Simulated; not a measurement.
**Be4TeAs: one candidate of a structure search**

Where does this trial cell of Be4TeAs go when cell and atoms are let free, and does the end survive a random kick?

Computed with an electronic-structure code (DFT PBE, scalar-relativistic, plane waves, PAW, unless a step's input says otherwise).

### 1 Starting point

Symmetry: P-43m, No. 215, cubic system. The conventional cell has a = 5.053 Å, b = 5.053 Å, c = 5.053 Å, α = 90.00°, β = 90.00°, γ = 90.00°. Around Be (site symmetry 3m) lie 1 Te at 2.19 Å and 1 As at 2.19 Å. Te (site symmetry -43m) is surrounded by 4 Be at 2.19 Å. As (site symmetry -43m) is surrounded by 4 Be at 2.19 Å.

Structure file:

```
CELL_PARAMETERS angstrom
5.05331 0.00000 0.00000
0.00000 5.05331 0.00000
0.00000 0.00000 5.05331
ATOMIC_POSITIONS crystal
Be 0.25000 0.25000 0.25000
Be 0.75000 0.75000 0.25000
Be 0.75000 0.25000 0.75000
Be 0.25000 0.75000 0.75000
Te 0.00000 0.00000 0.00000
As 0.50000 0.50000 0.50000
```

The cell is invented: ordered mixture on the anion sites of cuprite (P-43m, No. 215). Its size is a rough estimate.

### 2 Probe: one point on a coarse mesh

input.yaml reads:

```yaml
crystal:
  lattice:
    - [5.05331397, 0.0, 0.0]
    - [0.0, 5.05331397, 0.0]
    - [0.0, 0.0, 5.05331397]
  atoms:
    - { symbol: Be, position: [0.25, 0.25, 0.25] }
    - { symbol: Be, position: [0.75, 0.75, 0.25] }
    - { symbol: Be, position: [0.75, 0.25, 0.75] }
    - { symbol: Be, position: [0.25, 0.75, 0.75] }
    - { symbol: Te, position: [0.0, 0.0, 0.0] }
    - { symbol: As, position: [0.5, 0.5, 0.5] }
basis:
  ecutwfc: 420
kpoints:
  mp_grid: { grid: [4, 4, 4] }
hamiltonian:
  xc: pbe
scf:
  occupations: { method: gaussian, width: 0.1 }
  lower_state_search: "off"
output:
  forces: true
  stress: true
  eigenvalues: true
```

Run with:

```bash
> dft run input.yaml --threads 1 --pin off --max-ram 2048MiB --backend cpu --events-out ev --progress --plain --runs-dir out
```

Output, cut to the lines that bear on the results:

```text
Warning: RAYON_NUM_THREADS=1 ignored (pool sized by the plan → 1); use --threads N
[...]
Pseudopotentials: kind: paw
Pseudopotential: Be, paw, valence charge 2, recommended cutoff 420 eV (normal), Be.paw
Pseudopotential: Te, paw, valence charge 16, recommended cutoff 420 eV (normal), Te.paw
Pseudopotential: As, paw, valence charge 15, recommended cutoff 420 eV (normal), As.paw
Functional definition: PBE
[...]
Crystal: 6 atoms, lattice volume = 129.041 Å³
Basis set: ecut = 420 eV, 2517 PW (Γ), exchange–correlation on 72×72×72 points (8 copies of the dense FFT grid, shifted against one another)
Bands: 26, of which v1, the nominal top of the filled ones, is band 20 counted from 1 (19 counted from 0)
[...]
SCF converged after 7 iterations
Free energy (F): -12201.003915 eV
[...]
E sigma→0 (E₀):  -12200.990943 eV
Entropy (-TS):   -0.025945 eV (-4.324 meV/atom)
Fermi energy:    5.777437 eV
[...]
--- Forces (eV/Å), atoms counted from 1 ---
  atom   1  Be     1.14466441     1.14466441     1.14466441
  atom   2  Be    -1.14466441    -1.14466441     1.14466441
  atom   3  Be    -1.14466441     1.14466441    -1.14466441
  atom   4  Be     1.14466441    -1.14466441    -1.14466441
  atom   5  Te    -0.00000000    -0.00000000     0.00000000
  atom   6  As    -0.00000000    -0.00000000    -0.00000000
[...]
--- Stress (GPa, compression-positive) ---
        1.988293       0.000000      -0.000000
        0.000000       1.988293       0.000000
       -0.000000       0.000000       1.988293
  P = ⅓ Tr σ = 1.9883 GPa (19.883 kbar)
--- Band table (eV; the first three rows and the last of 10) ---
[... band rows left out ...]
[...]
```

Run time: 1.9 s. Hardware: 1 thread of Intel Xeon 6975P-C (Granite Rapids), shared host; peak memory 0.4 GiB.

The probe gives pressure 2.0 GPa, largest force 1.98 eV/Å, gap on this mesh none (metal). A cheap, loose relaxation comes first.

### 3 A loose first relaxation

input.yaml: that of step 2 with these lines changed.

```diff
@@ -25 +25,6 @@
   eigenvalues: true
+relax:
+  adjacent_minimum: "off"
+  f_tol: 0.04
+  max_steps: 70
+  cell: { stress_tol: 0.4 }
```

Run with:

```bash
> dft run input.yaml --threads 1 --pin off --max-ram 2048MiB --backend cpu --events-out ev --progress --plain --runs-dir out
```

Output:

```text
Warning: RAYON_NUM_THREADS=1 ignored (pool sized by the plan → 1); use --threads N
Engine: dft, x86_64-unknown-linux-gnu
[... 5 set-up lines as earlier in the session ...]
  parameter kappa = 0.804
  parameter beta = 0.06672455060314922
  exchange = pbe_x(kappa = kappa, mu = beta*pi^2/3)
  correlation = pbe_c(beta = beta)
Crystal: 6 atoms, lattice volume = 129.041 Å³
Basis set: ecut = 420 eV, 2517 PW (Γ), exchange–correlation on 72×72×72 points (8 copies of the dense FFT grid, shifted against one another)
Bands: 26, of which v1, the nominal top of the filled ones, is band 20 counted from 1 (19 counted from 0)
Symmetry: 24 space group operations
Space group: P-43m (ITA 215), of the structure as read, at distance tolerance 5.1e-5 Å
k-points: 10 of 64 (time reversal used)
Non-local potential: Be, projectors of the file, l = 0: 2, l = 1: 2, l = 2: 1
Non-local potential: Te, projectors of the file, l = 0: 2, l = 1: 2, l = 2: 2, l = 3: 2
Non-local potential: As, projectors of the file, l = 0: 2, l = 1: 2, l = 2: 3, l = 3: 1
PAW form: soft (Blöchl's): semilocal exchange-correlation on the pseudo side does not see the compensation charge
PAW one-centre angular grid: Be, 110 points (default); XC on 64 Gauss nodes
PAW one-centre angular grid: Te, 590 points (default); XC on 64 Gauss nodes
PAW one-centre angular grid: As, 590 points (default); XC on 64 Gauss nodes
Initial density: superposition of atomic densities (neutral atoms: chi_scale 0, normalization atom), corrected by the library's trained network
Initial wavefunctions: pseudopotential atomic-orbital guess
Functional: x = pbe(κ = 0.804, μ = 0.2195149727645171), c = pbe(β = 0.06672455060314922)
SCF iter   1: F=—  HF=-12201.001391 eV  |F-HF|=—  |Δ(HF+E_count)|=         —  Δρ=2.50e-3  dr2=1.38e-2  ethr=1.77e-3  ⟨swp⟩=7.5  Hψ=1400  notcnv=0  defer=1
preconditioner: auto → Resta (q_TF=auto, 2.235 Å⁻¹)  ε∞=4.4  [insulator: Δε(μ)=0.112 eV  Ē_g=7.691 eV  σ=0.100 eV  W_gap=0.57  n_scr=26 (ndim 8)  ℏωp=14.2 eV  f_vac=0.000  D(μ)=5.10/eV (n_scr^D=32)  ε∞_Penn≈4.4]
SCF iter   2: F=—  HF=-12201.002429 eV  |F-HF|=—  |Δ(HF+E_count)|=   1.04e-3  Δρ=1.72e-3  dr2=5.58e-3  ethr=3.55e-5  ⟨swp⟩=2.8  Hψ=547  notcnv=0  defer=1
SCF iter   3: F=—  HF=-12201.004465 eV  |F-HF|=—  |Δ(HF+E_count)|=   2.04e-3  Δρ=6.08e-4  dr2=6.56e-4  ethr=1.43e-5  ⟨swp⟩=2.0  Hψ=435  notcnv=0  defer=1
SCF iter   4: F=—  HF=-12201.004098 eV  |F-HF|=—  |Δ(HF+E_count)|=   3.67e-4  Δρ=2.78e-4  dr2=7.92e-5  ethr=1.68e-6  ⟨swp⟩=2.0  Hψ=443  notcnv=0  defer=1
SCF iter   5: F=—  HF=-12201.003918 eV  |F-HF|=—  |Δ(HF+E_count)|=   1.80e-4  Δρ=6.82e-5  dr2=9.14e-6  ethr=2.03e-7  ⟨swp⟩=2.0  Hψ=435  notcnv=0  defer=1
SCF iter   6: F=—  HF=-12201.003915 eV  |F-HF|=—  |Δ(HF+E_count)|=   2.70e-6  Δρ=3.47e-5  dr2=1.42e-6  ethr=2.34e-8  ⟨swp⟩=2.0  Hψ=396  notcnv=0  defer=1
SCF iter   7: F=-12201.003915 eV  HF=-12201.003915 eV  |F-HF|=2.27e-8  |Δ(HF+E_count)|=   4.85e-7  Δρ=5.09e-6  dr2=3.77e-8  ethr=2.56e-10  ⟨swp⟩=7.8  Hψ=1371  notcnv=0
SCF 1 converged in 7 iterations: F = -12201.003915 eV  dr2 = 3.77e-8
relax step   1: F+E_penalty+E_count = -12201.00391535 eV  Δ(F+E_penalty+E_count) = +0.000e0 eV  max|allowed force component| = 1.145e0 eV/Å  Δτ_max = 0.0000 Å  P = +1.988 GPa  Ω = 129.041 Å³  (7 SCF iters, dr2 threshold 1.00e-7 eV, accepted)
Crystal: 6 atoms, lattice volume = 133.399 Å³
Basis set: ecut = 420 eV, 2553 PW (Γ), exchange–correlation on 72×72×72 points (8 copies of the dense FFT grid, shifted against one another)
Initial density: handed on by an earlier stage of this run
Initial wavefunctions: those handed on with the density
iter 1 solved again at ethr=2.25e-4 eV; its pass at ethr=3.10e-3 eV (dr2=8.79e-2 eV) is discarded
SCF iter   1: F=—  HF=-12201.440847 eV  |F-HF|=—  |Δ(HF+E_count)|=         —  Δρ=6.97e-3  dr2=8.68e-2  ethr=2.25e-4  ⟨swp⟩=1.2  Hψ=1493  notcnv=0
preconditioner: auto → Resta (q_TF=auto, 2.223 Å⁻¹)  ε∞=4.4  [insulator: Δε(μ)=0.159 eV  Ē_g=7.611 eV  σ=0.100 eV  W_gap=0.71  n_scr=26 (ndim 8)  ℏωp=14.0 eV  f_vac=0.000  D(μ)=3.53/eV (n_scr^D=26)  ε∞_Penn≈4.4]
SCF iter   2: F=—  HF=-12201.424774 eV  |F-HF|=—  |Δ(HF+E_count)|=   1.61e-2  Δρ=3.40e-3  dr2=1.60e-2  ethr=2.23e-4  ⟨swp⟩=2.0  Hψ=353  notcnv=0
SCF iter   3: F=—  HF=-12201.423072 eV  |F-HF|=—  |Δ(HF+E_count)|=   1.70e-3  Δρ=7.67e-4  dr2=7.65e-4  ethr=4.11e-5  ⟨swp⟩=2.0  Hψ=406  notcnv=0
SCF iter   4: F=—  HF=-12201.422891 eV  |F-HF|=—  |Δ(HF+E_count)|=   1.81e-4  Δρ=2.94e-4  dr2=1.40e-4  ethr=1.96e-6  ⟨swp⟩=2.0  Hψ=410  notcnv=0
SCF iter   5: F=—  HF=-12201.422991 eV  |F-HF|=—  |Δ(HF+E_count)|=   9.93e-5  Δρ=4.88e-5  dr2=4.58e-6  ethr=3.58e-7  ⟨swp⟩=2.0  Hψ=332  notcnv=0
SCF iter   6: F=-12201.422994 eV  HF=-12201.422994 eV  |F-HF|=5.17e-8  |Δ(HF+E_count)|=   2.81e-6  Δρ=1.06e-5  dr2=1.78e-7  ethr=1.54e-9  ⟨swp⟩=7.6  Hψ=1278  notcnv=0
SCF 2 converged in 6 iterations: F = -12201.422994 eV  dr2 = 1.78e-7
relax step   2: F+E_penalty+E_count = -12201.42299363 eV  Δ(F+E_penalty+E_count) = -4.191e-1 eV  max|allowed force component| = 2.354e-2 eV/Å  Δτ_max = 0.1064 Å  P = -0.025 GPa  Ω = 133.399 Å³  energy of the carried Pulay correction = -5.111e-4 eV  (6 SCF iters, dr2 threshold 6.00e-7 eV, accepted)
Initial wavefunctions: pseudopotential atomic-orbital guess (no wavefunctions were taken with the density)
iter 1 solved again at ethr=4.32e-7 eV; its pass at ethr=3.10e-3 eV (dr2=1.69e-4 eV) is discarded
SCF iter   1: F=—  HF=-12201.423155 eV  |F-HF|=—  |Δ(HF+E_count)|=         —  Δρ=1.34e-4  dr2=7.45e-7  ethr=4.32e-7  ⟨swp⟩=3.0  Hψ=2026  notcnv=0
preconditioner: auto → Resta (q_TF=auto, 2.223 Å⁻¹)  ε∞=4.4  [insulator: Δε(μ)=0.175 eV  Ē_g=7.581 eV  σ=0.100 eV  W_gap=0.77  n_scr=26 (ndim 8)  ℏωp=14.0 eV  f_vac=0.000  D(μ)=3.49/eV (n_scr^D=26)  ε∞_Penn≈4.4]
SCF iter   2: F=—  HF=-12201.423477 eV  |F-HF|=—  |Δ(HF+E_count)|=   3.22e-4  Δρ=6.77e-5  dr2=2.29e-7  ethr=1.91e-9  ⟨swp⟩=2.0  Hψ=457  notcnv=0
SCF iter   3: F=—  HF=-12201.423563 eV  |F-HF|=—  |Δ(HF+E_count)|=   8.63e-5  Δρ=1.06e-5  dr2=1.90e-8  ethr=5.88e-10  ⟨swp⟩=2.2  Hψ=362  notcnv=0
SCF iter   4: F=-12201.423565 eV  HF=-12201.423565 eV  |F-HF|=2.47e-8  |Δ(HF+E_count)|=   2.02e-6  Δρ=1.56e-6  dr2=2.67e-9  ethr=9.85e-12  ⟨swp⟩=6.6  Hψ=1130  notcnv=0
SCF 3 converged in 4 iterations: F = -12201.423565 eV  dr2 = 2.67e-9
relax step   3: F+E_penalty+E_count = -12201.42356496 eV  Δ(F+E_penalty+E_count) = -5.713e-4 eV  max|allowed force component| = 2.350e-2 eV/Å  Δτ_max = 0.0000 Å  P = -0.022 GPa  Ω = 133.399 Å³  stress off target by 2.19e-2 GPa  SCF on the basis re-selected at this cell (its energy is not comparable with the rows above)  (4 SCF iters)
basis re-selected at this cell: Δ(F+E_penalty+E_count) = -5.713e-4 eV, ΔP = +0.003 GPa vs the last step (what re-selecting the basis moved, of the pressure what is left beyond the Pulay correction that the steps carried, after the strain that the cell walked since its last selection, with what the two solves' SCF thresholds leave and, on support functions, any second-order correction that the steps lacked; it is no measure of the basis error at this ecutwfc). This SCF's stress stands 2.19e-2 GPa from its target on what of the cell is left free (relax.cell.stress_tol is 4.00e-1 GPa) and its largest allowed force component is 2.35e-2 eV/Å (relax.f_tol is 4.00e-2 eV/Å): within both
SCF converged after 4 iterations
Free energy (F): -12201.423565 eV
Harris-Foulkes:  -12201.423565 eV  (|F-HF|=2.47e-8)
Internal energy: -12201.406102 eV  (E = F + TS)
E sigma→0 (E₀):  -12201.414834 eV
Entropy (-TS):   -0.017463 eV (-2.910 meV/atom)
Fermi energy:    5.523879 eV
--- Per-component energies (eV) ---
  E_band       = -639.303241
  E_kinetic    = 350.309720
  E_local      = -4130.044015  (includes V_loc(G=0)·N_el)
  E_nonlocal   = -960.148733
  E_hartree    = 2255.486987
  E_xc         = -273.657548
  E_vxc        = -255.011808  (∫ρ·V_xc dr)
  E_paw        = -6736.778391  (= ΣΔE_a)
  E_vpaw       = -155.381818  (= ΣTr[D̂ρ^β])
  E_aug_tail   = -0.000192  (compensation charges beyond the density's cutoff)
  E_ewald      = -2706.573930
  E_smearing   = -0.017463  (= −TS)
  E_closure    = -0.000000  (closes the sum)
  Σ components = -12201.423565   (vs F -12201.423565, Δ=0.00e0)
--- Forces (eV/Å), atoms counted from 1 ---
  atom   1  Be    -0.02350269    -0.02350269    -0.02350269
  atom   2  Be     0.02350269     0.02350269    -0.02350269
  atom   3  Be     0.02350269    -0.02350269     0.02350269
  atom   4  Be    -0.02350269     0.02350269     0.02350269
  atom   5  Te     0.00000000     0.00000000    -0.00000000
  atom   6  As     0.00000000    -0.00000000     0.00000000
  max |Σ_I F_I| component: 9.25e-18 eV/Å
--- Stress (GPa, compression-positive) ---
       -0.021905       0.000000       0.000000
        0.000000      -0.021905       0.000000
        0.000000       0.000000      -0.021905
  P = ⅓ Tr σ = -0.0219 GPa (-0.219 kbar)
--- Band table (eV; the first three rows and the last of 10) ---
  k-point 0: bands = ["-32.9121", "-32.9121", "-32.9121", "-32.8890", "-32.8890", "-30.4234", "-30.4234", "-30.4234", "-30.4029", "-30.4029", "-7.8344", "-6.5754", "0.2823", "0.2823", "0.2823", "1.6641", "1.6641", "1.6641", "3.9595", "3.9595", "4.4585", "7.9791", "7.9791", "7.9791", "8.8888", "8.8888"]
  k-point 1: bands = ["-32.9121", "-32.9121", "-32.9121", "-32.8890", "-32.8889", "-30.4234", "-30.4234", "-30.4234", "-30.4029", "-30.4028", "-7.7713", "-6.5905", "-0.1222", "0.3971", "0.3971", "0.9423", "1.5741", "1.5741", "4.2856", "5.0991", "5.5924", "6.7543", "7.3212", "7.3212", "8.3994", "8.3994"]
  k-point 2: bands = ["-32.9121", "-32.9121", "-32.9121", "-32.8890", "-32.8889", "-30.4234", "-30.4234", "-30.4234", "-30.4029", "-30.4028", "-7.7022", "-6.6121", "-0.3931", "0.4083", "0.5432", "0.5432", "1.4478", "1.4478", "5.2150", "5.2828", "6.7012", "6.7441", "7.2522", "7.2522", "7.5738", "7.5738"]
  k-point 9: bands = ["-32.9121", "-32.9121", "-32.9121", "-32.8888", "-32.8888", "-30.4234", "-30.4234", "-30.4234", "-30.4028", "-30.4028", "-7.5630", "-6.4617", "-0.2375", "-0.2375", "-0.2375", "0.5504", "0.5504", "0.5504", "6.0603", "6.0603", "6.0603", "8.7071", "8.7071", "8.7071", "8.9345", "8.9345"]
--- Relaxed structure (2 steps of the walk, 2 accepted, 1 SCFs on fresh bases) ---
  F+E_penalty+E_count = -12201.42356496 eV   max|allowed force component| = 2.350e-2 eV/Å   (the final SCF, on the basis selected at the relaxed cell)
  cell:  # Å, volume = 133.3993 Å³
    - [5.109572365690282, 2.8888949165808538e-34, -3.932106969790606e-34]
    - [2.8888949165808538e-34, 5.109572365690282, 1.0432120532097527e-34]
    - [5.055566104016494e-34, 1.0432120532097527e-34, 5.109572365690282]
  atoms:
    - { symbol: Be, position: [0.26215759989779924, 0.26215759989779924, 0.26215759989779924] }
    - { symbol: Be, position: [0.7378424001022007, 0.7378424001022007, 0.26215759989779924] }
    - { symbol: Be, position: [0.7378424001022007, 0.26215759989779924, 0.7378424001022007] }
    - { symbol: Be, position: [0.26215759989779924, 0.7378424001022007, 0.7378424001022007] }
    - { symbol: Te, position: [-6.865686503056555e-19, -1.601993517379863e-18, -2.2885621676855193e-19] }
    - { symbol: As, position: [0.5, 0.5, 0.5] }
```

Wall time 5.5 s (1 thread of Intel Xeon 6975P-C (Granite Rapids), shared host); peak memory 0.42 GiB.

The steps of the relaxation:

```csv
step,E - E(step 1) (eV/cell),largest force component (eV/Å),pressure (GPa),volume (Å³)
1,0.0000,1.1447,1.99,129.04
2,-0.4191,0.0235,-0.03,133.40
3,-0.4196,0.0235,-0.02,133.40
```

Step 1 is the start. Step 3 repeats the geometry before it on a plane-wave basis chosen anew for that cell, so its energy need not be comparable with the rows above.

|  | before | after | change |
| --- | --- | --- | --- |
| a (Å) | 5.053 | 5.110 | +1.1 % |
| b (Å) | 5.053 | 5.110 | +1.1 % |
| c (Å) | 5.053 | 5.110 | +1.1 % |
| volume (Å³/atom) | 21.51 | 22.23 | +3.4 % |
| shortest distance (Å) | 2.188 | 2.105 | -3.8 % |
| space group (0.01 Å) | P-43m | P-43m | same |

The run keeps the 24 symmetry operations of the start, so it could not have lowered the symmetry.

[end of part 1 of 4]
